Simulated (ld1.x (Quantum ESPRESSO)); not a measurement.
# Tungsten: generating and testing a TM potential

Aim: build the potential from the settings below, then test how well it stands in for the atom: other configurations, scattering, ghost states and the plane-wave cutoff that it needs.

Method: ld1.x (Quantum ESPRESSO) 7.5, PBE, scalar-relativistic.

## (1) Starting point

Typed settings, in words:

* element: tungsten (W, Z = 74)
* type: norm-conserving Troullier–Martins (Kleinman–Bylander form)
* frozen core: [Xe] 4f14
* valence charge: 6
* reference configuration: 5d4 6s1.5 6p0 (charge +0.5)
* partial waves: 6s (bound): rc 2.70 bohr; 5d (bound): rc 1.90 bohr; 6p (bound, empty): rc 2.50 bohr
* local potential: the p channel
* core correction: not asked for

An earlier all-electron run gives the scale for the radii.

All-electron outer shells of the reference configuration (PBE, scalar-relativistic, ld1.x):

```tsv
shell	level (eV)	outermost node (bohr)	outermost maximum (bohr)
5p	-46.81	0.57	1.09
4f	-36.79	–	0.43
6s	-8.86	1.28	2.61
5d	-7.98	0.63	1.49
6p	-3.97	1.53	3.52
```

## (2) The generation run

Contents of W.in:

```
 &input
   title='W', zed=74., rel=1, dft='PBE', iswitch=3,
   config='[Xe] 4f14 5d4 6s1.5 6p0',
   nld=3, rlderiv=2.95, eminld=-3.0, emaxld=5.0, deld=0.02
 /
 &inputp
   pseudotype=2, tm=.true., lloc=1,
   nlcc=.false.,
   file_pseudopw='W.UPF', file_wfcaegen='ae.wfc', file_wfcncgen='nc.wfc', file_beta='beta', file_chi='chi'
 /
3
6S  1  0   1.50   0.00  2.70  2.70  0.0
5D  3  2   4.00   0.00  1.90  1.90  0.0
6P  2  1   0.00   0.00  2.50  2.50  0.0
 &test
   configts(1)='5d4 6s1.5 6p0'
 /
```

Run with:

```bash
$ ld1.x < W.in > W.out
```

Output in W.out (without the banner and most projector matrices):

```text
     Program LD1 v.7.5
     --------------------------- All-electron run ----------------------------

     W
     scalar relativistic calculation

     atomic number is 74.00
     dft =PBE   lsd =0 sic =0 latt =0  beta=0.20 tr2=1.0E-14
     Exchange-correlation= PBE
                           (   1   4   3   4   0   0   0)
     mesh =1273 r(mesh) =  99.08072 a.u. xmin = -7.00 dx = 0.01250
     1 Ry =  13.60569312 eV, c = 137.03599908

     n l     nl                  e(Ry)          e(Ha)          e(eV)
     1 0     1S 1( 2.00)     -5108.2978     -2554.1489    -69501.9321
     2 0     2S 1( 2.00)      -881.8885      -440.9443    -11998.7045
     2 1     2P 1( 6.00)      -771.2010      -385.6005    -10492.7244
     3 0     3S 1( 2.00)      -203.3082      -101.6541     -2766.1491
     3 1     3P 1( 6.00)      -170.5353       -85.2677     -2320.2511
     4 0     4S 1( 2.00)       -42.1519       -21.0759      -573.5056
     4 1     4P 1( 6.00)       -31.4040       -15.7020      -427.2731
     3 2     3D 1(10.00)      -132.8684       -66.4342     -1807.7670
     5 0     5S 1( 2.00)        -6.0758        -3.0379       -82.6652
     5 1     5P 1( 6.00)        -3.4404        -1.7202       -46.8093
     4 2     4D 1(10.00)       -17.7880        -8.8940      -242.0180
     4 3     4F 1(14.00)        -2.7043        -1.3522       -36.7944
     5 2     5D 1( 4.00)        -0.5862        -0.2931        -7.9757
     6 0     6S 1( 1.50)        -0.6509        -0.3255        -8.8561
     6 1     6P 1( 0.00)        -0.2918        -0.1459        -3.9706

     final scf error:  4.0E-15 reached in  29 iterations

     Etot =  -32284.769172 Ry,  -16142.384586 Ha, -439256.661901 eV

     Ekin =   35580.296215 Ry,   17790.148107 Ha,  484094.591525 eV
     Encl =  -79812.917163 Ry,  -39906.458582 Ha,-1085910.058173 eV
     Eh   =   12593.049079 Ry,    6296.524540 Ha,  171337.161255 eV
     Exc  =    -645.197303 Ry,    -322.598651 Ha,   -8778.356508 eV

     normalization and overlap integrals

     s(1S/1S) =  1.000000  <r> =   0.0183  <r2> =    0.0005  r(max) =   0.0115
     s(2S/2S) =  1.000000  <r> =   0.0776  <r2> =    0.0071  r(max) =   0.0653
     s(2P/2P) =  1.000000  <r> =   0.0694  <r2> =    0.0059  r(max) =   0.0541
     s(3S/3S) =  1.000000  <r> =   0.2010  <r2> =    0.0462  r(max) =   0.1842
     s(3P/3P) =  1.000000  <r> =   0.2013  <r2> =    0.0470  r(max) =   0.1842
     s(4S/4S) =  1.000000  <r> =   0.4495  <r2> =    0.2281  r(max) =   0.4204
     s(4P/4P) =  1.000000  <r> =   0.4780  <r2> =    0.2599  r(max) =   0.4419
     s(3D/3D) =  1.000000  <r> =   0.1824  <r2> =    0.0390  r(max) =   0.1490
     s(5S/5S) =  1.000000  <r> =   1.0672  <r2> =    1.2800  r(max) =   0.9593
     s(5P/5P) =  1.000000  <r> =   1.2495  <r2> =    1.7715  r(max) =   1.0870
     s(4D/4D) =  1.000000  <r> =   0.5113  <r2> =    0.3030  r(max) =   0.4531
     s(4F/4F) =  1.000000  <r> =   0.6078  <r2> =    0.4645  r(max) =   0.4310
     s(5D/5D) =  1.000000  <r> =   2.0167  <r2> =    4.9173  r(max) =   1.4858
     s(6S/6S) =  1.000000  <r> =   3.0603  <r2> =   10.6273  r(max) =   2.6076
     s(6P/6P) =  1.000000  <r> =   4.2565  <r2> =   20.7820  r(max) =   3.5199

     ------------------------ End of All-electron run ------------------------

     --------------------- Generating NC pseudopotential ---------------------

      Generating local pot.: lloc=1, matching radius rcloc =   2.5000

      Wfc   6S  rcut= 2.707  Using Troullier-Martins method

      Wfc   5D  rcut= 1.908  Using Troullier-Martins method

     ------------------- End of pseudopotential generation -------------------

     [... the all-electron block is printed once more ...]


     Computing logarithmic derivative in   2.93646
     Computing logarithmic derivative in   2.93646
     Computing the partial wave expansion
     R is outside the sphere for l=    0 j= 0.00
       no projector for channel:   1
     R is outside the sphere for l=    2 j= 0.00

     ---------------------- Testing the pseudopotential ----------------------

     W
     scalar relativistic calculation

     atomic number is 74.00   valence charge is  6.00
     dft =PBE   lsd =0 sic =0 latt =0  beta=0.20 tr2=1.0E-14
     mesh =1273 r(mesh) =  99.08072 xmin = -7.00 dx = 0.01250

     n l     nl             e AE (Ry)        e PS (Ry)    De AE-PS (Ry)
     3 2     5D   1( 4.00)       -0.58620       -0.58620        0.00000
     1 0     6S   1( 1.50)       -0.65091       -0.65092        0.00000
     2 1     6P   1( 0.00)       -0.29183       -0.29183       -0.00000

     eps = 5.4E-15  iter = 11

     Etot =  -32284.769172 Ry,  -16142.384586 Ha, -439256.661901 eV
     Etotps =   -14.337144 Ry,      -7.168572 Ha,    -195.066776 eV

     Ekin =      13.287171 Ry,       6.643586 Ha,     180.781174 eV
     Encl =     -24.225999 Ry,     -12.112999 Ha,    -329.611508 eV
     Ehrt =      11.948762 Ry,       5.974381 Ha,     162.571186 eV
     Ecxc =      -3.178597 Ry,      -1.589299 Ha,     -43.247019 eV
     Epseu=     -12.168480 Ry,      -6.084240 Ha,    -165.560609 eV

     ---------------------- End of pseudopotential test ----------------------
```

It took 1.8 s on 1 thread of Neoverse-V1, shared host. (Generation and the later configuration tests together.)

All-electron and pseudo partial waves u(r) = r·R(r), from the program's wave files:

| r (bohr) | 6p AE | 6p PS |
| --- | --- | --- |
| 0.135 | -0.0897 | 0.0047 |
| 0.270 | 0.0638 | 0.0182 |
| 0.405 | 0.1295 | 0.0382 |
| 0.540 | 0.0207 | 0.0618 |
| 0.675 | -0.1128 | 0.0854 |
| 0.810 | -0.2001 | 0.1064 |
| 0.945 | -0.2303 | 0.1232 |
| 1.080 | -0.2141 | 0.1358 |
| 1.215 | -0.1664 | 0.1457 |
| 1.350 | -0.1004 | 0.1552 |
| 1.485 | -0.0259 | 0.1667 |
| 1.620 | 0.0505 | 0.1825 |
| 1.755 | 0.1245 | 0.2049 |
| 1.890 | 0.1935 | 0.2352 |
| 2.025 | 0.2563 | 0.2732 |
| 2.160 | 0.3123 | 0.3168 |
| 2.295 | 0.3611 | 0.3617 |
| 2.430 | 0.4031 | 0.4031 |
| 2.565 | 0.4384 | 0.4384 |
| 2.700 | 0.4675 | 0.4675 |
| 2.835 | 0.4908 | 0.4908 |
| 2.970 | 0.5087 | 0.5087 |
| 3.105 | 0.5219 | 0.5219 |
| 3.240 | 0.5306 | 0.5306 |
| 3.375 | 0.5355 | 0.5355 |
| 3.510 | 0.5370 | 0.5370 |

## (3) Transferability test

Contents of W.test.in:

```
 &input
   title='W', zed=74., rel=1, dft='PBE', iswitch=2,
   config='[Xe] 4f14 5d4 6s1.5 6p0'
 /
 &test
   file_pseudo='W.UPF', nconf=8,
   configts(1)='5d4 6s1.5 6p0',
   configts(2)='5d4 6s2 6p0',
   configts(3)='5d4 6s1 6p0',
   configts(4)='5d4 6s0 6p0',
   configts(5)='5d3 6s0 6p0',
   configts(6)='5d3 6s2 6p1',
   configts(7)='5d4 6s0 6p1',
   configts(8)='5d2 6s0 6p0'
 /
```

Run with:

```bash
$ ld1.x < W.test.in > W.test.out
```

W.test.out, the pseudopotential blocks, each with the warnings that came before it:

```text
     ---------------------- Testing the pseudopotential ----------------------

     W
     scalar relativistic calculation

     atomic number is 74.00   valence charge is  6.00
     dft =PBE   lsd =0 sic =0 latt =0  beta=0.20 tr2=1.0E-14
     mesh =1273 r(mesh) =  99.08072 xmin = -7.00 dx = 0.01250

     n l     nl             e AE (Ry)        e PS (Ry)    De AE-PS (Ry)
     3 2     5D   1( 4.00)       -0.58620       -0.58620        0.00000
     1 0     6S   1( 1.50)       -0.65091       -0.65092        0.00000
     2 1     6P   1( 0.00)       -0.29183       -0.29183       -0.00000

     eps = 8.8E-15  iter = 13

     Etot =  -32284.769172 Ry,  -16142.384586 Ha, -439256.661901 eV
     Etotps =   -14.337144 Ry,      -7.168572 Ha,    -195.066777 eV

     Ekin =      13.287171 Ry,       6.643586 Ha,     180.781174 eV
     Encl =     -24.225999 Ry,     -12.112999 Ha,    -329.611508 eV
     Ehrt =      11.948762 Ry,       5.974381 Ha,     162.571186 eV
     Ecxc =      -3.178597 Ry,      -1.589299 Ha,     -43.247019 eV
     Epseu=     -12.168480 Ry,      -6.084240 Ha,    -165.560609 eV

     ---------------------- End of pseudopotential test ----------------------

     ---------------------- Testing the pseudopotential ----------------------

     W
     scalar relativistic calculation

     atomic number is 74.00   valence charge is  6.00
     dft =PBE   lsd =0 sic =0 latt =0  beta=0.20 tr2=1.0E-14
     mesh =1273 r(mesh) =  99.08072 xmin = -7.00 dx = 0.01250

     n l     nl             e AE (Ry)        e PS (Ry)    De AE-PS (Ry)
     3 2     5D   1( 4.00)       -0.32927       -0.32883       -0.00044
     1 0     6S   1( 2.00)       -0.41988       -0.41997        0.00009
     2 1     6P   1( 0.00)       -0.10005       -0.10021        0.00015

     eps = 8.1E-15  iter = 21

     Etot =  -32285.036163 Ry,  -16142.518081 Ha, -439260.294495 eV
     Etotps =   -14.604265 Ry,      -7.302133 Ha,    -198.701150 eV
     dEtot_ae =      -0.266991 Ry
     dEtot_ps =      -0.267122 Ry,   Delta E=       0.000131 Ry

     Ekin =      13.027240 Ry,       6.513620 Ha,     177.244626 eV
     Encl =     -25.792237 Ry,     -12.896119 Ha,    -350.921262 eV
     Ehrt =      13.440324 Ry,       6.720162 Ha,     182.864922 eV
     Ecxc =      -3.367754 Ry,      -1.683877 Ha,     -45.820631 eV
     Epseu=     -11.911837 Ry,      -5.955919 Ha,    -162.068805 eV

     ---------------------- End of pseudopotential test ----------------------

     ---------------------- Testing the pseudopotential ----------------------

     W
     scalar relativistic calculation

     atomic number is 74.00   valence charge is  6.00
     dft =PBE   lsd =0 sic =0 latt =0  beta=0.20 tr2=1.0E-14
     mesh =1273 r(mesh) =  99.08072 xmin = -7.00 dx = 0.01250

     n l     nl             e AE (Ry)        e PS (Ry)    De AE-PS (Ry)
     3 2     5D   1( 4.00)       -0.86192       -0.86237        0.00045
     1 0     6S   1( 1.00)       -0.89530       -0.89452       -0.00078
     2 1     6P   1( 0.00)       -0.50053       -0.50006       -0.00047

     eps = 6.2E-15  iter = 22

     Etot =  -32284.383265 Ry,  -16142.191633 Ha, -439251.411371 eV
     Etotps =   -13.951245 Ry,      -6.975622 Ha,    -189.816357 eV
     dEtot_ae =       0.385907 Ry
     dEtot_ps =       0.385899 Ry,   Delta E=       0.000008 Ry

     Ekin =      13.532265 Ry,       6.766132 Ha,     184.115844 eV
     Encl =     -22.569279 Ry,     -11.284640 Ha,    -307.070687 eV
     Ehrt =      10.478099 Ry,       5.239049 Ha,     142.561793 eV
     Ecxc =      -2.979062 Ry,      -1.489531 Ha,     -40.532206 eV
     Epseu=     -12.413267 Ry,      -6.206634 Ha,    -168.891102 eV

     ---------------------- End of pseudopotential test ----------------------

     ---------------------- Testing the pseudopotential ----------------------

     W
     scalar relativistic calculation

     atomic number is 74.00   valence charge is  6.00
     dft =PBE   lsd =0 sic =0 latt =0  beta=0.20 tr2=1.0E-14
     mesh =1273 r(mesh) =  99.08072 xmin = -7.00 dx = 0.01250

     n l     nl             e AE (Ry)        e PS (Ry)    De AE-PS (Ry)
     3 2     5D   1( 4.00)       -1.46122       -1.45969       -0.00154
     1 0     6S   1( 0.00)       -1.41739       -1.40823       -0.00916  !
     2 1     6P   1( 0.00)       -0.95514       -0.95019       -0.00495

     eps = 4.2E-15  iter =  7

     Etot =  -32283.230847 Ry,  -16141.615423 Ha, -439235.731921 eV
     Etotps =   -12.802309 Ry,      -6.401154 Ha,    -174.184282 eV
     dEtot_ae =       1.538325 Ry
     dEtot_ps =       1.534835 Ry,   Delta E=       0.003490 Ry

     Ekin =      13.973436 Ry,       6.986718 Ha,     190.118286 eV
     Encl =     -19.068057 Ry,      -9.534028 Ha,    -259.434127 eV
     Ehrt =       7.708172 Ry,       3.854086 Ha,     104.875025 eV
     Ecxc =      -2.571168 Ry,      -1.285584 Ha,     -34.982525 eV
     Epseu=     -12.844692 Ry,      -6.422346 Ha,    -174.760941 eV

     ---------------------- End of pseudopotential test ----------------------

     Warning: n=1, l=0 expected 0 nodes, found 1
     ---------------------- Testing the pseudopotential ----------------------

     W
     scalar relativistic calculation

     atomic number is 74.00   valence charge is  6.00
     dft =PBE   lsd =0 sic =0 latt =0  beta=0.20 tr2=1.0E-14
     mesh =1273 r(mesh) =  99.08072 xmin = -7.00 dx = 0.01250

     n l     nl             e AE (Ry)        e PS (Ry)    De AE-PS (Ry)
     3 2     5D   1( 3.00)       -2.28639       -2.29282        0.00643  !
     1 0     6S   1( 0.00)       -2.08186       -2.08186        0.00000
     2 1     6P   1( 0.00)       -1.53018       -1.53695        0.00678  !

     eps = 7.4E-15  iter =  7

     Etot =  -32281.365306 Ry,  -16140.682653 Ha, -439210.349951 eV
     Etotps =   -10.933516 Ry,      -5.466758 Ha,    -148.758061 eV
     dEtot_ae =       3.403866 Ry
     dEtot_ps =       3.403628 Ry,   Delta E=       0.000238 Ry

     Ekin =      11.458362 Ry,       5.729181 Ha,     155.898955 eV
     Encl =     -14.648273 Ry,      -7.324137 Ha,    -199.299914 eV
     Ehrt =       4.596717 Ry,       2.298358 Ha,      62.541516 eV
     Ecxc =      -1.884601 Ry,      -0.942301 Ha,     -25.641305 eV
     Epseu=     -10.455720 Ry,      -5.227860 Ha,    -142.257313 eV

     ---------------------- End of pseudopotential test ----------------------

     ---------------------- Testing the pseudopotential ----------------------

     W
     scalar relativistic calculation

     atomic number is 74.00   valence charge is  6.00
     dft =PBE   lsd =0 sic =0 latt =0  beta=0.20 tr2=1.0E-14
     mesh =1273 r(mesh) =  99.08072 xmin = -7.00 dx = 0.01250

     n l     nl             e AE (Ry)        e PS (Ry)    De AE-PS (Ry)
     3 2     5D   1( 3.00)       -0.53871       -0.54525        0.00654  !
     1 0     6S   1( 2.00)       -0.54475       -0.54548        0.00073
     2 1     6P   1( 1.00)       -0.17498       -0.17484       -0.00014

     eps = 6.9E-15  iter = 25

     Etot =  -32284.740861 Ry,  -16142.370430 Ha, -439256.276707 eV
     Etotps =   -14.305684 Ry,      -7.152842 Ha,    -194.638747 eV
     dEtot_ae =       0.028311 Ry
     dEtot_ps =       0.031460 Ry,   Delta E=      -0.003148 Ry

     Ekin =      11.168259 Ry,       5.584130 Ha,     151.951908 eV
     Encl =     -24.790631 Ry,     -12.395316 Ha,    -337.293723 eV
     Ehrt =      12.316761 Ry,       6.158380 Ha,     167.578067 eV
     Ecxc =      -3.099132 Ry,      -1.549566 Ha,     -42.165842 eV
     Epseu=      -9.900941 Ry,      -4.950470 Ha,    -134.709158 eV

     ---------------------- End of pseudopotential test ----------------------

     ---------------------- Testing the pseudopotential ----------------------

     W
     scalar relativistic calculation

     atomic number is 74.00   valence charge is  6.00
     dft =PBE   lsd =0 sic =0 latt =0  beta=0.20 tr2=1.0E-14
     mesh =1273 r(mesh) =  99.08072 xmin = -7.00 dx = 0.01250

     n l     nl             e AE (Ry)        e PS (Ry)    De AE-PS (Ry)
     3 2     5D   1( 4.00)       -0.95514       -0.95455       -0.00058
     1 0     6S   1( 0.00)       -0.96177       -0.95840       -0.00337
     2 1     6P   1( 1.00)       -0.55469       -0.55374       -0.00096

     eps = 7.5E-15  iter = 18

     Etot =  -32283.982473 Ry,  -16141.991236 Ha, -439245.958312 eV
     Etotps =   -13.551586 Ry,      -6.775793 Ha,    -184.378717 eV
     dEtot_ae =       0.786699 Ry
     dEtot_ps =       0.785558 Ry,   Delta E=       0.001141 Ry

     Ekin =      13.907108 Ry,       6.953554 Ha,     189.215844 eV
     Encl =     -22.214736 Ry,     -11.107368 Ha,    -302.246879 eV
     Ehrt =      10.012227 Ry,       5.006113 Ha,     136.223282 eV
     Ecxc =      -2.860270 Ry,      -1.430135 Ha,     -38.915951 eV
     Epseu=     -12.395915 Ry,      -6.197957 Ha,    -168.655015 eV

     ---------------------- End of pseudopotential test ----------------------

     ---------------------- Testing the pseudopotential ----------------------

     W
     scalar relativistic calculation

     atomic number is 74.00   valence charge is  6.00
     dft =PBE   lsd =0 sic =0 latt =0  beta=0.20 tr2=1.0E-14
     mesh =1273 r(mesh) =  99.08072 xmin = -7.00 dx = 0.01250

     n l     nl             e AE (Ry)        e PS (Ry)    De AE-PS (Ry)
     3 2     5D   1( 2.00)       -3.19760       -3.19577       -0.00183
     1 0     6S   1( 0.00)       -2.80919       -2.80919        0.00000
     2 1     6P   1( 0.00)       -2.17107       -2.22954        0.05848  !

     eps = 1.7E-16  iter = 10

     Etot =  -32278.630320 Ry,  -16139.315160 Ha, -439173.138561 eV
     Etotps =    -8.193359 Ry,      -4.096679 Ha,    -111.476326 eV
     dEtot_ae =       6.138852 Ry
     dEtot_ps =       6.143785 Ry,   Delta E=      -0.004933 Ry

     Ekin =       8.206614 Ry,       4.103307 Ha,     111.656672 eV
     Encl =      -9.966086 Ry,      -4.983043 Ha,    -135.595502 eV
     Ehrt =       2.135182 Ry,       1.067591 Ha,      29.050637 eV
     Ecxc =      -1.171158 Ry,      -0.585579 Ha,     -15.934418 eV
     Epseu=      -7.397912 Ry,      -3.698956 Ha,    -100.653715 eV

     ---------------------- End of pseudopotential test ----------------------
```

Energies count from the reference configuration 5d4 6s1.5 6p0; the error is all-electron less pseudo. A star marks tests that logged a warning.

| valence configuration | charge | ΔE all-electron (eV) | error AE − PS (meV) |
| --- | --- | --- | --- |
| 5d4 6s2 6p0 | 0 | -3.633 | +1.8 |
| 5d4 6s1 6p0 | +1 | 5.251 | +0.1 |
| 5d4 6s0 6p0 | +2 | 20.930 | +47 |
| 5d3 6s0 6p0 * | +3 | 46.312 | +3.2 |
| 5d3 6s2 6p1 | 0 | 0.385 | -43 |
| 5d4 6s0 6p1 | +1 | 10.704 | +16 |
| 5d2 6s0 6p0 | +4 | 83.523 | -67 |

## (4) Scattering by logarithmic derivatives

Taken from the files of the generation run. The phase is arctan(r·u′/u) with u = r·R, unwrapped, with energies in Ry. A pole is an energy at which the radial function vanishes at the test radius. The pseudo phase is shifted by a multiple of π to meet the all-electron one at the reference energy. Levels narrower than the energy grid can be missing from the poles. The last column is the largest difference on the grid between −1 and +1 Ry.

| channel | radius (bohr) | reference (Ry) | poles AE | poles PS | window around the reference with phases within 0.05 rad (Ry) | largest difference near zero (rad) |
| --- | --- | --- | --- | --- | --- | --- |
| s | 2.94 | -0.65 | 0.96 | 1.04 | below 2.8 | 0.009 |
| p | 2.94 | -0.29 | 2.34 | 1.23, 4.55 | below 0.1 | 0.124 |
| d | 2.94 | -0.59 | -0.22, 4.76 | -0.19 | below 0.6 | 0.078 |

Phases (rad) along the scan:

| E (Ry) | p AE | p PS | s AE | s PS |
| --- | --- | --- | --- | --- |
| -3.00 | 1.379 | 1.346 | 1.319 | 1.330 |
| -2.52 | 1.340 | 1.320 | 1.277 | 1.285 |
| -2.04 | 1.300 | 1.284 | 1.209 | 1.216 |
| -1.56 | 1.243 | 1.230 | 1.071 | 1.077 |
| -1.08 | 1.148 | 1.138 | 0.668 | 0.673 |
| -0.60 | 0.946 | 0.941 | -0.602 | -0.602 |
| -0.12 | 0.339 | 0.333 | -1.263 | -1.259 |
| 0.36 | -0.793 | -0.885 | -1.459 | -1.452 |
| 0.84 | -1.252 | -1.376 | -1.553 | -1.543 |
| 1.32 | -1.420 | -1.615 | -1.615 | -1.602 |
| 1.80 | -1.507 | -2.031 | -1.668 | -1.650 |
| 2.28 | -1.565 | -4.034 | -1.723 | -1.696 |
| 2.76 | -1.610 | -4.472 | -1.795 | -1.750 |
| 3.24 | -1.652 | -4.588 | -1.913 | -1.827 |
| 3.72 | -1.697 | -4.648 | -2.185 | -1.968 |
| 4.20 | -1.755 | -4.688 | -3.082 | -2.344 |
| 4.68 | -1.846 | -4.721 | -4.086 | -3.517 |

## (5) Cutoff and ghost test in a Bessel basis

A separate test, outside the generator: the pseudo-atom's Hamiltonian at the reference potential is diagonalised in spherical Bessel functions j_l(qr) that vanish at 20 bohr, with q² up to the cutoff.

All-electron valence levels (Ry): 6s -0.6509, 5d -0.5862, 6p -0.2918. The lowest levels of each channel (Ry) by cutoff; the last column sums, over occupied levels, occupation times the distance from the level at 400 Ry. A positive value at high cutoff is not a bound level.

| cutoff (Ry) | s #1 | s #2 | d #1 | p #1 | f #1 | Σ f·Δε (mRy) |
| --- | --- | --- | --- | --- | --- | --- |
| 8 | -3.2309 | -0.6468 | -0.1934 | -0.2785 | 0.0301 | 1577.5 |
| 10 | -3.5620 | -0.6477 | -0.2825 | -0.2812 | 0.0301 | 1219.5 |
| 15 | -3.7003 | -0.6502 | -0.4688 | -0.2902 | 0.0301 | 470.8 |
| 18 | -3.7017 | -0.6508 | -0.5428 | -0.2914 | 0.0301 | 173.9 |
| 25 | -3.7031 | -0.6508 | -0.5782 | -0.2916 | 0.0301 | 32.1 |
| 30 | -3.7036 | -0.6509 | -0.5847 | -0.2917 | 0.0301 | 6.2 |
| 35 | -3.7052 | -0.6509 | -0.5860 | -0.2917 | 0.0301 | 0.8 |
| 40 | -3.7057 | -0.6509 | -0.5861 | -0.2917 | 0.0301 | 0.3 |
| 45 | -3.7058 | -0.6509 | -0.5861 | -0.2918 | 0.0301 | 0.3 |
| 400 | -3.7080 | -0.6509 | -0.5862 | -0.2918 | 0.0301 | 0.0 |

The sum stays within 10 mRy from 30 Ry and within 1 mRy from 35 Ry. The sum leaves out empty levels, which can need more. Ghost test: ghost state, bound below the all-electron valence or empty levels of the same l: s at -50.5 eV.

## (6) Results

| quantity | value |
| --- | --- |
| cutoffs for 10 and 1 mRy, occupied levels | 30 Ry and 35 Ry |
| bound ghosts | s at -50.45 eV |
| largest test error (AE − PS) | -67 meV, for 5d2 6s0 6p0 |
| largest phase difference near zero energy, channels read | 0.124 rad |

A bound ghost (s) makes it unfit for use: electrons can fall into a state that the atom doesn't have. The worst unpolarised test, 5d2 6s0 6p0, is off by 67 meV on 83.5 eV; by total energies transferability rates as fair. That test lies far up in energy; among those under 40 eV, nearer to bonding, the largest error is 47 meV. It counts as soft on the atom at that tolerance, with 30 Ry needed at the looser tolerance. The slowest occupied level is 5d: taken alone it needs 35 Ry to come within 1 mRy, against 15 Ry for 6s. Near zero energy the largest phase difference among the channels read is 0.12 rad, in the p channel.
